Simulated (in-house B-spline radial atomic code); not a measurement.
# Hs¹⁸⁺: binding energies from hole states

How tightly is each shell of Hs¹⁸⁺ bound, and how much do the other electrons relax when one leaves?

The numbers are computed with in-house B-spline radial atomic code version 1 (Dirac-Hartree-Fock, average of configuration, Fermi nucleus, basis-set limit), except any that are marked as measured or tabulated.

## 1. The system

```
element       : hassium (Z = 108)
charge        : +18
electrons     : 90
configuration : [Rn] 5f4
Hamiltonian   : Dirac-Coulomb
nucleus       : Fermi, rms radius 5.967 fm
```

The outer shells:

[Rn] 5f4
```
[Rn] core
5f [↑ ][↑ ][↑ ][↑ ][  ][  ][  ]
```

The boxes draw the filling by Hund's rule, which heavy ions in jj coupling don't follow; these runs average over all states of the configuration.

The configuration is taken from the isoelectronic series, and need not be the lowest at this charge.

The run's settings:

```ini
Z = 108
electrons = 90.0
configuration = [Rn] 5f4
hamiltonian = dirac
method = hf
spin_polarised = False
nucleus = fermi
rms_radius = 5.966643181944908
mass_number = 269
atomic_mass = 269.133649
speed_of_light = 137.035999084
```

The reference is known from an earlier run: -42722.420682 hartree in all. Up to eight levels, counted from the top:

```
orbital  occupation  energy (eV)  <r> (bohr)
  5p3/2           4      -813.29      0.5656
  5d3/2           4      -652.19      0.5955
  5d5/2           6      -624.99      0.6166
  6s1/2           2      -470.11      0.9097
  5f5/2     1.71429      -441.46      0.6774
  5f7/2     2.28571      -435.39      0.6877
  6p1/2           2      -423.44      0.9441
  6p3/2           4      -368.85       1.066
```

## 2. The 1s hole

Changes to the settings of step 1:

```diff
@@ -1,4 +1,4 @@
 Z = 108
-electrons = 90.0
-configuration = [Rn] 5f4
+electrons = 89.0
+configuration = 1s1 2s2 2p6 3s2 3p6 3d10 4s2 4p6 4d10 4f14 5s2 5p6 5d10 5f4 6s2 6p6
 hamiltonian = dirac
```

Main fields of the result record, rounded:

```text
{
  "status": "converged",
  "iterations": 9,
  "energy [hartree]": {"total": -36299.0253951, "kinetic": 48494.8199842, "nuclear": -97636.7066883, "coulomb": 13354.2613885, "exact_exchange": -511.400079499},
  "breit [hartree]": {"gaunt": 41.94056, "retardation": -5.447904, "frequency_dependence": -1.202065},
  "qed [hartree]": {"self_energy": 46.43091, "uehling": -14.99373, "wichmann_kroll": 0.9250592},
  "recoil [hartree]": 0.04143249,
  "total_with_corrections [hartree]": -36231.3311316,
  "orbitals [hartree, bohr; first row names the columns]": [
    ["name", "occ", "eps", "<r>"],
    ["1s1/2", 1.0, -6512.1787, 0.010502],
    ["2s1/2", 2.0, -1327.8468, 0.042816],
    ["2p1/2", 2.0, -1297.9806, 0.033452],
    ["2p3/2", 4.0, -961.57925, 0.046122],
    ["3s1/2", 2.0, -369.88777, 0.11273],
    ["3p1/2", 2.0, -353.64407, 0.10429],
    ["3p3/2", 4.0, -272.23394, 0.12674],
    ["3d3/2", 4.0, -244.67272, 0.10825],
    ["3d5/2", 6.0, -230.12448, 0.11453],
    ["4s1/2", 2.0, -117.89783, 0.24158],
    ["4p1/2", 2.0, -109.6971, 0.23683],
    ["4p3/2", 4.0, -86.44671, 0.27706],
    ["4d3/2", 4.0, -72.950232, 0.2687],
    ["4d5/2", 6.0, -68.992122, 0.27981],
    ["4f5/2", 6.0, -51.178372, 0.25971],
    ["4f7/2", 8.0, -50.038232, 0.2649],
    ["5s1/2", 2.0, -42.234233, 0.47698],
    ["5p1/2", 2.0, -38.415288, 0.48401],
    ["5p3/2", 4.0, -31.65497, 0.55614],
    ["5d3/2", 4.0, -25.614087, 0.58368],
    ["5d5/2", 6.0, -24.548754, 0.60447],
    ["5f5/2", 1.7143, -17.613916, 0.65961],
    ["5f7/2", 2.2857, -17.371504, 0.6697],
    ["6s1/2", 2.0, -18.476997, 0.89118],
    ["6p1/2", 2.0, -16.756823, 0.92116],
    ["6p3/2", 4.0, -14.608227, 1.0404]
  ],
  "sum_r [bohr^k]": {"-1": 904.4289, "1": 31.46089, "2": 19.77372},
  "energy_minus_base [hartree]": 6423.39529,
  "energy_minus_base_with_corrections [hartree]": 6374.91228
}
```

It took 2 s on 1 thread, shared host.

energy_minus_base is the energy less that of the reference run.

## 3. The 2s hole

Changes to the settings of step 2:

```diff
@@ -2,3 +2,3 @@
 electrons = 89.0
-configuration = 1s1 2s2 2p6 3s2 3p6 3d10 4s2 4p6 4d10 4f14 5s2 5p6 5d10 5f4 6s2 6p6
+configuration = 1s2 2s1 2p6 3s2 3p6 3d10 4s2 4p6 4d10 4f14 5s2 5p6 5d10 5f4 6s2 6p6
 hamiltonian = dirac
```

Result record:

```text
{
  "status": "converged",
  "iterations": 9,
  "energy [hartree]": {"total": -41420.9420794, "kinetic": 56235.3295148, "nuclear": -110644.563099, "coulomb": 13560.6024604, "exact_exchange": -572.310955598},
  "breit [hartree]": {"gaunt": 72.16867, "retardation": -7.392447, "frequency_dependence": -2.253795},
  "qed [hartree]": {"self_energy": 66.90628, "uehling": -22.12969, "wichmann_kroll": 1.374593},
  "recoil [hartree]": 0.0421779,
  "total_with_corrections [hartree]": -41312.226285,
  "orbitals [hartree, bohr; first row names the columns]": [
    ["name", "occ", "eps", "<r>"],
    ["1s1/2", 2.0, -6451.4961, 0.010518],
    ["2s1/2", 1.0, -1320.3702, 0.043158],
    ["2p1/2", 2.0, -1282.2131, 0.033783],
    ["2p3/2", 4.0, -954.41246, 0.046377],
    ["3s1/2", 2.0, -367.85555, 0.1131],
    ["3p1/2", 2.0, -350.9629, 0.1049],
    ["3p3/2", 4.0, -271.08286, 0.12715],
    ["3d3/2", 4.0, -244.44028, 0.10845],
    ["3d5/2", 6.0, -230.02943, 0.11467],
    ["4s1/2", 2.0, -117.38143, 0.24231],
    ["4p1/2", 2.0, -109.00927, 0.23788],
    ["4p3/2", 4.0, -86.161954, 0.27775],
    ["4d3/2", 4.0, -72.906614, 0.26897],
    ["4d5/2", 6.0, -68.988026, 0.27998],
    ["4f5/2", 6.0, -51.289088, 0.25949],
    ["4f7/2", 8.0, -50.146036, 0.26467],
    ["5s1/2", 2.0, -42.094543, 0.47824],
    ["5p1/2", 2.0, -38.231766, 0.48584],
    ["5p3/2", 4.0, -31.583461, 0.55724],
    ["5d3/2", 4.0, -25.612018, 0.58396],
    ["5d5/2", 6.0, -24.556643, 0.60456],
    ["5f5/2", 1.7143, -17.647207, 0.65875],
    ["5f7/2", 2.2857, -17.40381, 0.66882],
    ["6s1/2", 2.0, -18.433337, 0.89318],
    ["6p1/2", 2.0, -16.700117, 0.92415],
    ["6p3/2", 4.0, -14.586374, 1.0421]
  ],
  "sum_r [bohr^k]": {"-1": 1025.049, "1": 31.46653, "2": 19.81996},
  "energy_minus_base [hartree]": 1301.4786,
  "energy_minus_base_with_corrections [hartree]": 1294.01712
}
```

It took 2 s on 1 thread, shared host.

## 4. The 2p1/2 hole

In configurations, a minus sign after the shell means j = l − 1/2 and a plus sign j = l + 1/2; the count of electrons follows.

Changes to the settings of step 3:

```diff
@@ -2,3 +2,3 @@
 electrons = 89.0
-configuration = 1s2 2s1 2p6 3s2 3p6 3d10 4s2 4p6 4d10 4f14 5s2 5p6 5d10 5f4 6s2 6p6
+configuration = 1s2 2s2 2p-1 2p+4 3s2 3p6 3d10 4s2 4p6 4d10 4f14 5s2 5p6 5d10 5f4 6s2 6p6
 hamiltonian = dirac
```

Result record:

```text
{
  "status": "converged",
  "iterations": 9,
  "energy [hartree]": {"total": -41459.5838135, "kinetic": 56277.7399101, "nuclear": -110686.901, "coulomb": 13523.3010054, "exact_exchange": -573.723728974},
  "breit [hartree]": {"gaunt": 69.0929, "retardation": -7.199509, "frequency_dependence": -2.244196},
  "qed [hartree]": {"self_energy": 70.68283, "uehling": -23.38754, "wichmann_kroll": 1.43881},
  "recoil [hartree]": 0.04762975,
  "total_with_corrections [hartree]": -41351.1528982,
  "orbitals [hartree, bohr; first row names the columns]": [
    ["name", "occ", "eps", "<r>"],
    ["1s1/2", 2.0, -6459.8837, 0.010508],
    ["2s1/2", 2.0, -1320.5784, 0.043013],
    ["2p1/2", 1.0, -1287.5918, 0.03389],
    ["2p3/2", 4.0, -957.48654, 0.046295],
    ["3s1/2", 2.0, -368.57937, 0.11303],
    ["3p1/2", 2.0, -350.87914, 0.10479],
    ["3p3/2", 4.0, -271.4857, 0.12702],
    ["3d3/2", 4.0, -244.38887, 0.10844],
    ["3d5/2", 6.0, -230.1827, 0.11458],
    ["4s1/2", 2.0, -117.55746, 0.24208],
    ["4p1/2", 2.0, -108.99585, 0.23785],
    ["4p3/2", 4.0, -86.261976, 0.27752],
    ["4d3/2", 4.0, -72.88919, 0.26897],
    ["4d5/2", 6.0, -69.024094, 0.27984],
    ["4f5/2", 6.0, -51.26068, 0.25954],
    ["4f7/2", 8.0, -50.119933, 0.26472],
    ["5s1/2", 2.0, -42.142484, 0.47783],
    ["5p1/2", 2.0, -38.225871, 0.48583],
    ["5p3/2", 4.0, -31.609782, 0.55685],
    ["5d3/2", 4.0, -25.605214, 0.58403],
    ["5d5/2", 6.0, -24.56421, 0.60435],
    ["5f5/2", 1.7143, -17.638908, 0.65897],
    ["5f7/2", 2.2857, -17.396087, 0.66902],
    ["6s1/2", 2.0, -18.448252, 0.89253],
    ["6p1/2", 2.0, -16.698124, 0.92419],
    ["6p3/2", 4.0, -14.594527, 1.0415]
  ],
  "sum_r [bohr^k]": {"-1": 1025.48, "1": 31.4663, "2": 19.80889},
  "energy_minus_base [hartree]": 1262.83687,
  "energy_minus_base_with_corrections [hartree]": 1255.09051
}
```

It took 2 s on 1 thread, shared host.

## 5. The 2p3/2 hole

The run's settings:

```ini
Z = 108
electrons = 89.0
configuration = 1s2 2s2 2p-2 2p+3 3s2 3p6 3d10 4s2 4p6 4d10 4f14 5s2 5p6 5d10 5f4 6s2 6p6
hamiltonian = dirac
method = hf
spin_polarised = False
nucleus = fermi
rms_radius = 5.966643181944908
mass_number = 269
atomic_mass = 269.133649
speed_of_light = 137.035999084
```

Result record:

```text
{
  "status": "converged",
  "iterations": 9,
  "energy [hartree]": {"total": -41783.9059898, "kinetic": 57700.7246368, "nuclear": -112481.732324, "coulomb": 13577.8356968, "exact_exchange": -580.733999644},
  "breit [hartree]": {"gaunt": 72.49309, "retardation": -7.175115, "frequency_dependence": -1.715249},
  "qed [hartree]": {"self_energy": 71.1486, "uehling": -23.78792, "wichmann_kroll": 1.468692},
  "recoil [hartree]": 0.04520358,
  "total_with_corrections [hartree]": -41671.4286846,
  "orbitals [hartree, bohr; first row names the columns]": [
    ["name", "occ", "eps", "<r>"],
    ["1s1/2", 2.0, -6448.3279, 0.010515],
    ["2s1/2", 2.0, -1317.4834, 0.043071],
    ["2p1/2", 2.0, -1282.1786, 0.033811],
    ["2p3/2", 3.0, -955.23081, 0.046551],
    ["3s1/2", 2.0, -368.05044, 0.11315],
    ["3p1/2", 2.0, -350.81208, 0.10494],
    ["3p3/2", 4.0, -270.86472, 0.1271],
    ["3d3/2", 4.0, -244.44649, 0.10845],
    ["3d5/2", 6.0, -229.8562, 0.11475],
    ["4s1/2", 2.0, -117.42753, 0.24228],
    ["4p1/2", 2.0, -108.97361, 0.23795],
    ["4p3/2", 4.0, -86.111266, 0.27785],
    ["4d3/2", 4.0, -72.914403, 0.26896],
    ["4d5/2", 6.0, -68.952958, 0.28009],
    ["4f5/2", 6.0, -51.301852, 0.25946],
    ["4f7/2", 8.0, -50.156439, 0.26466],
    ["5s1/2", 2.0, -42.108505, 0.47815],
    ["5p1/2", 2.0, -38.222995, 0.48593],
    ["5p3/2", 4.0, -31.570061, 0.55742],
    ["5d3/2", 4.0, -25.61518, 0.58393],
    ["5d5/2", 6.0, -24.54856, 0.60475],
    ["5f5/2", 1.7143, -17.65075, 0.65865],
    ["5f7/2", 2.2857, -17.406771, 0.66875],
    ["6s1/2", 2.0, -18.437932, 0.89301],
    ["6p1/2", 2.0, -16.697389, 0.92429],
    ["6p3/2", 4.0, -14.582127, 1.0424]
  ],
  "sum_r [bohr^k]": {"-1": 1042.107, "1": 31.46755, "2": 19.82478},
  "energy_minus_base [hartree]": 938.514692,
  "energy_minus_base_with_corrections [hartree]": 934.814724
}
```

It took 2.1 s on 1 thread, shared host.

## 6. The 3s hole

The run's settings:

```ini
Z = 108
electrons = 89.0
configuration = 1s2 2s2 2p6 3s1 3p6 3d10 4s2 4p6 4d10 4f14 5s2 5p6 5d10 5f4 6s2 6p6
hamiltonian = dirac
method = hf
spin_polarised = False
nucleus = fermi
rms_radius = 5.966643181944908
mass_number = 269
atomic_mass = 269.133649
speed_of_light = 137.035999084
```

Result record:

```text
{
  "status": "converged",
  "iterations": 9,
  "energy [hartree]": {"total": -42362.5333821, "kinetic": 58007.194685, "nuclear": -113482.530706, "coulomb": 13704.6550997, "exact_exchange": -591.85246103},
  "breit [hartree]": {"gaunt": 75.87054, "retardation": -7.757581, "frequency_dependence": -2.19306},
  "qed [hartree]": {"self_energy": 70.4861, "uehling": -23.35729, "wichmann_kroll": 1.445025},
  "recoil [hartree]": 0.04352776,
  "total_with_corrections [hartree]": -42247.9961171,
  "orbitals [hartree, bohr; first row names the columns]": [
    ["name", "occ", "eps", "<r>"],
    ["1s1/2", 2.0, -6436.3274, 0.010518],
    ["2s1/2", 2.0, -1310.5468, 0.043188],
    ["2p1/2", 2.0, -1272.9057, 0.033905],
    ["2p3/2", 4.0, -947.66673, 0.046534],
    ["3s1/2", 1.0, -366.56085, 0.11382],
    ["3p1/2", 2.0, -348.00348, 0.10541],
    ["3p3/2", 4.0, -269.0126, 0.12778],
    ["3d3/2", 4.0, -242.41058, 0.10914],
    ["3d5/2", 6.0, -228.33248, 0.11533],
    ["4s1/2", 2.0, -116.96652, 0.24278],
    ["4p1/2", 2.0, -108.54351, 0.2387],
    ["4p3/2", 4.0, -85.829676, 0.27859],
    ["4d3/2", 4.0, -72.604278, 0.26994],
    ["4d5/2", 6.0, -68.745633, 0.28087],
    ["4f5/2", 6.0, -51.36173, 0.25976],
    ["4f7/2", 8.0, -50.229723, 0.26488],
    ["5s1/2", 2.0, -42.001527, 0.47916],
    ["5p1/2", 2.0, -38.122592, 0.48708],
    ["5p3/2", 4.0, -31.504247, 0.55852],
    ["5d3/2", 4.0, -25.547562, 0.58546],
    ["5d5/2", 6.0, -24.506288, 0.60589],
    ["5f5/2", 1.7143, -17.669004, 0.65854],
    ["5f7/2", 2.2857, -17.42773, 0.66848],
    ["6s1/2", 2.0, -18.40597, 0.89449],
    ["6p1/2", 2.0, -16.667923, 0.92593],
    ["6p3/2", 4.0, -14.561299, 1.0439]
  ],
  "sum_r [bohr^k]": {"-1": 1051.361, "1": 31.46272, "2": 19.87867},
  "energy_minus_base [hartree]": 359.8873,
  "energy_minus_base_with_corrections [hartree]": 358.247292
}
```

Run time: 2.1 s. Hardware: 1 thread, shared host.

## 7. The 3p1/2 hole

Changes to the settings of step 6:

```diff
@@ -2,3 +2,3 @@
 electrons = 89.0
-configuration = 1s2 2s2 2p6 3s1 3p6 3d10 4s2 4p6 4d10 4f14 5s2 5p6 5d10 5f4 6s2 6p6
+configuration = 1s2 2s2 2p6 3s2 3p-1 3p+4 3d10 4s2 4p6 4d10 4f14 5s2 5p6 5d10 5f4 6s2 6p6
 hamiltonian = dirac
```

Result record:

```text
{
  "status": "converged",
  "iterations": 9,
  "energy [hartree]": {"total": -42380.5697902, "kinetic": 58030.7149215, "nuclear": -113510.612798, "coulomb": 13691.8376661, "exact_exchange": -592.509580113},
  "breit [hartree]": {"gaunt": 75.25738, "retardation": -7.726022, "frequency_dependence": -2.2225},
  "qed [hartree]": {"self_energy": 71.3348, "uehling": -23.64945, "wichmann_kroll": 1.459451},
  "recoil [hartree]": 0.04487514,
  "total_with_corrections [hartree]": -42266.0712469,
  "orbitals [hartree, bohr; first row names the columns]": [
    ["name", "occ", "eps", "<r>"],
    ["1s1/2", 2.0, -6438.0084, 0.010516],
    ["2s1/2", 2.0, -1311.6054, 0.043147],
    ["2p1/2", 2.0, -1273.1454, 0.033932],
    ["2p3/2", 4.0, -948.37675, 0.046523],
    ["3s1/2", 2.0, -365.95879, 0.11353],
    ["3p1/2", 1.0, -349.10053, 0.10572],
    ["3p3/2", 4.0, -269.62707, 0.12766],
    ["3d3/2", 4.0, -242.19019, 0.1091],
    ["3d5/2", 6.0, -228.67344, 0.11526],
    ["4s1/2", 2.0, -117.11612, 0.2428],
    ["4p1/2", 2.0, -108.434, 0.23855],
    ["4p3/2", 4.0, -85.893323, 0.27847],
    ["4d3/2", 4.0, -72.612247, 0.26988],
    ["4d5/2", 6.0, -68.779781, 0.28076],
    ["4f5/2", 6.0, -51.325788, 0.25985],
    ["4f7/2", 8.0, -50.24722, 0.26474],
    ["5s1/2", 2.0, -42.036226, 0.47891],
    ["5p1/2", 2.0, -38.09688, 0.48722],
    ["5p3/2", 4.0, -31.519049, 0.55831],
    ["5d3/2", 4.0, -25.549225, 0.58539],
    ["5d5/2", 6.0, -24.513517, 0.60571],
    ["5f5/2", 1.7143, -17.660979, 0.65877],
    ["5f7/2", 2.2857, -17.430849, 0.6683],
    ["6s1/2", 2.0, -18.41634, 0.89407],
    ["6p1/2", 2.0, -16.66017, 0.92626],
    ["6p3/2", 4.0, -14.565806, 1.0436]
  ],
  "sum_r [bohr^k]": {"-1": 1051.63, "1": 31.46352, "2": 19.87245},
  "energy_minus_base [hartree]": 341.850891,
  "energy_minus_base_with_corrections [hartree]": 340.172162
}
```

Wall time 2 s (1 thread, shared host).

## 8. The 3p3/2 hole

The run's settings:

```ini
Z = 108
electrons = 89.0
configuration = 1s2 2s2 2p6 3s2 3p-2 3p+3 3d10 4s2 4p6 4d10 4f14 5s2 5p6 5d10 5f4 6s2 6p6
hamiltonian = dirac
method = hf
spin_polarised = False
nucleus = fermi
rms_radius = 5.966643181944908
mass_number = 269
atomic_mass = 269.133649
speed_of_light = 137.035999084
```

Result record:

```text
{
  "status": "converged",
  "iterations": 9,
  "energy [hartree]": {"total": -42458.8232755, "kinetic": 58376.3652899, "nuclear": -113960.716863, "coulomb": 13720.7457734, "exact_exchange": -595.217475929},
  "breit [hartree]": {"gaunt": 75.99026, "retardation": -7.72716, "frequency_dependence": -2.069643},
  "qed [hartree]": {"self_energy": 71.44914, "uehling": -23.75937, "wichmann_kroll": 1.46748},
  "recoil [hartree]": 0.0441864,
  "total_with_corrections [hartree]": -42343.4283903,
  "orbitals [hartree, bohr; first row names the columns]": [
    ["name", "occ", "eps", "<r>"],
    ["1s1/2", 2.0, -6435.0986, 0.010518],
    ["2s1/2", 2.0, -1310.1905, 0.043165],
    ["2p1/2", 2.0, -1272.2258, 0.033909],
    ["2p3/2", 4.0, -946.88607, 0.046577],
    ["3s1/2", 2.0, -365.43029, 0.11357],
    ["3p1/2", 2.0, -348.08562, 0.10546],
    ["3p3/2", 3.0, -269.28043, 0.1282],
    ["3d3/2", 4.0, -242.1481, 0.10922],
    ["3d5/2", 6.0, -227.87675, 0.1154],
    ["4s1/2", 2.0, -117.02394, 0.24298],
    ["4p1/2", 2.0, -108.50186, 0.2388],
    ["4p3/2", 4.0, -85.766426, 0.27843],
    ["4d3/2", 4.0, -72.565552, 0.27009],
    ["4d5/2", 6.0, -68.698864, 0.28106],
    ["4f5/2", 6.0, -51.350689, 0.25992],
    ["4f7/2", 8.0, -50.184605, 0.26517],
    ["5s1/2", 2.0, -42.017575, 0.47912],
    ["5p1/2", 2.0, -38.114677, 0.48719],
    ["5p3/2", 4.0, -31.489693, 0.55871],
    ["5d3/2", 4.0, -25.53965, 0.58566],
    ["5d5/2", 6.0, -24.495875, 0.60615],
    ["5f5/2", 1.7143, -17.66755, 0.65867],
    ["5f7/2", 2.2857, -17.41989, 0.66885],
    ["6s1/2", 2.0, -18.411014, 0.89433],
    ["6p1/2", 2.0, -16.665637, 0.92606],
    ["6p3/2", 4.0, -14.556622, 1.0442]
  ],
  "sum_r [bohr^k]": {"-1": 1055.8, "1": 31.46098, "2": 19.88717},
  "energy_minus_base [hartree]": 263.597406,
  "energy_minus_base_with_corrections [hartree]": 262.815018
}
```

Run time: 2.1 s. Hardware: 1 thread, shared host.

Radial density 4πr²n(r) and radial functions P(r) = rR(r):

```
r (bohr)      4πr²n    3p3/2    5f7/2
 0.00123      72.19   0.0303   0.0000
 0.00187      106.3   0.0632   0.0000
 0.00286      145.8   0.1306   0.0000
 0.00435      178.5   0.2599   0.0000
 0.00663      188.5   0.4961   0.0001
  0.0101      171.0   0.8821   0.0005
  0.0154      158.9   1.4018   0.0022
  0.0234      191.2   1.8306   0.0093
  0.0357      213.4   1.6132   0.0362
  0.0543      181.2   0.1389   0.1212
  0.0828      209.8  -2.1226   0.3319
   0.126      170.6  -3.0289   0.6649
   0.192      158.2  -1.7165   0.8056
   0.293      127.5  -0.3612   0.1854
   0.446      65.07  -0.0210  -0.9832
   0.679      41.12   0.0016  -1.3657
    1.03      16.19  -0.0005  -0.6741
    1.58      1.494  -0.0004  -0.1027
    2.40   0.006210   0.0000  -0.0032
    3.65  2.527e-07   0.0000   0.0000
```

On the record's full grid the radial density has clear maxima near r = 0.0066, 0.036, 0.083, 0.24 bohr.

## 9. What the holes cost

| hole | ΔSCF (eV) | with Breit, QED, recoil (eV) | −ε of the parent (eV) | −ε less ΔSCF (eV) |
| --- | --- | --- | --- | --- |
| 1s | 174789.5 | 173470.2 | 174904.9 | 115.40 |
| 2s | 35415.0 | 35212.0 | 35479.7 | 64.67 |
| 2p1/2 | 34363.5 | 34152.8 | 34435.8 | 72.29 |
| 2p3/2 | 25538.3 | 25437.6 | 25599.8 | 61.48 |
| 3s | 9793.03 | 9748.41 | 9826.99 | 33.96 |
| 3p1/2 | 9302.24 | 9256.56 | 9338.37 | 36.13 |
| 3p3/2 | 7172.85 | 7151.56 | 7203.28 | 30.43 |

What this shows: Koopmans' values overshoot, as they freeze the orbitals; relaxation lowers the cost by 115.4 eV for 1s and 30.43 eV for 3p3/2. The difference of the 1s and 2p3/2 holes gives a Kα1 line at 148032.6 eV for this charge state (with Breit, QED and recoil). The spin-orbit splitting of the 2p hole is 8715.15 eV with those corrections. Values are for the free ion, measured from the vacuum level.
